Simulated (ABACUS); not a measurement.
Runs of ABACUS 3.10.1 on NaLaMnMoO6. The structure is monoclinic, space group P2_1 (No. 4). The conventional cell has a = 5.557 Å, b = 5.598 Å, c = 8.025 Å, α = 90.00°, β = 90.44°, γ = 90.00°. Around La (site symmetry 1) lie 8 O at 2.40 to 2.69 Å. Around Mo (site symmetry 1) lie 5 O at 1.83 to 2.03 Å. Mn (site symmetry 1) has 6 O at 2.07 to 2.20 Å as nearest neighbours. Na (site symmetry 1) has 4 O at 2.36 to 2.63 Å as nearest neighbours. Around O (site symmetry 1) lie 1 Mo at 1.83 Å and 1 Mn at 2.08 Å. O (site symmetry 1) has 1 Mo at 1.87 Å as nearest neighbours. O (site symmetry 1) is surrounded by 1 Mo at 1.91 Å and 1 Mn at 2.08 Å. O (site symmetry 1) has 1 Mo at 2.03 Å and 1 Mn at 2.07 Å as nearest neighbours. The cell was built by a generator and needn't be a form met in nature.

| task | level | potentials or basis | U | k mesh | cutoff (eV) | radial cutoff of the potentials (pseudo_rcut) | SCF threshold on the density | max SCF steps | eigensolver | mixing share | mesh quality | gap on the mesh (eV) | pressure (GPa) | moment (μB) | largest force (eV/Å) |
| --- | --- | --- | --- | --- | --- | --- | --- | --- | --- | --- | --- | --- | --- | --- | --- |
| single point | r2SCAN | SG15 ONCV 1.2 PBE, DZP LCAO (the cutoffs set its grid) | - | 2 × 2 × 2 | 1510 | 7 bohr | 1e-07 | 100 | genelpa | 0.4 | coarse | (a) | -1.0 | 10.00 | 0.57 |
| single point | r2SCAN+U | SG15 ONCV 1.2 PBE, DZP LCAO (the cutoffs set its grid) | La f U = 2 eV, Mn d U = 2 eV, Mo d U = 2 eV | 2 × 2 × 2 | 1510 | 7 bohr | 1e-06 | 120 | genelpa | 0.2 | coarse | 1.24 | 0.4 | 10.00 | 0.82 |
| single point | PBE | SG15 ONCV 1.2 PBE, TZDP LCAO (the cutoffs set its grid) | - | 4 × 4 × 3 | 1510 | 7 bohr | 1e-07 | 100 | genelpa | 0.4 | not flagged | 0.33 | (b) | 9.99 | 0.13 |
| single point | r2SCAN+U | SG15 ONCV 1.2 PBE, DZP LCAO (the cutoffs set its grid) | La f U = 8 eV, Mn d U = 8 eV, Mo d U = 8 eV | 2 × 2 × 2 | 1510 | 7 bohr | 1e-06 | 120 | genelpa | 0.2 | coarse | 2.52 | 4.0 | 10.00 | 1.32 |
| single point | r2SCAN+U | SG15 ONCV 1.2 PBE, DZP LCAO (the cutoffs set its grid) | La f U = 4 eV, Mn d U = 4 eV, Mo d U = 4 eV | 2 × 2 × 2 | 1510 | 7 bohr | 1e-06 | 120 | genelpa | 0.2 | coarse | 1.68 | 1.7 | 10.00 | 1.04 |
| single point | LDA-PW92 | GBRV ultrasoft 1.5 LDA, plane waves | - | 3 × 3 × 3 | 544 | 10 bohr | 1e-08 | 100 | dav | 0.4 | not flagged | 0.10 | -10.2 | 9.91 | 0.24 |
| single point | r2SCAN+U | SG15 ONCV 1.2 PBE, DZP LCAO (the cutoffs set its grid) | La f U = 6 eV, Mn d U = 6 eV, Mo d U = 6 eV | 2 × 2 × 2 | 1510 | 7 bohr | 1e-06 | 120 | genelpa | 0.2 | coarse | 2.10 | 2.9 | 10.00 | 1.20 |

Alike in all rows: spin collinear, ferromagnetic start; cell as given; smearing fermi-dirac 0.05 eV.

Task: Fill in the values left out.

Result: (a) 0.78; (b) 0.9.

Caveats: some runs use coarse meshes; spin-orbit coupling is left out, which moves the levels of the heavy elements; only a ferromagnetic start was run, and an antiferromagnetic order may lie lower in energy; the atomic orbitals were generated for these runs and aren't a published set (some runs); the basis of atomic orbitals isn't converged, which shifts pressures, moduli and gaps (some runs); the potentials were made for another functional, which shifts forces and pressure (some runs); an odd mesh through Γ misses points on the zone boundary, where band edges often lie (some runs); there are fewer bands than atomic start orbitals, so a level may be missed at k points of high symmetry (some runs).

A k mesh can miss the band edges, and the runs leave out spin-orbit coupling on La, Mo.

Wall time of the runs with 20 atoms in the input: PBE band structure, 3.7 min; r2SCAN single point, 4.6 min; r2SCAN+U single point (4 runs), 4.2 to 4.9 min each; LDA-PW92 band structure, 31 min. They ran on 8 MPI ranks of AMD EPYC 7R43 (Zen 3). Launch command of the longest: `OMP_NUM_THREADS=1 mpirun -np 8 abacus > log`. The times give a sense of scale, and aren't a controlled comparison. The hosts were shared, so the times are rough.
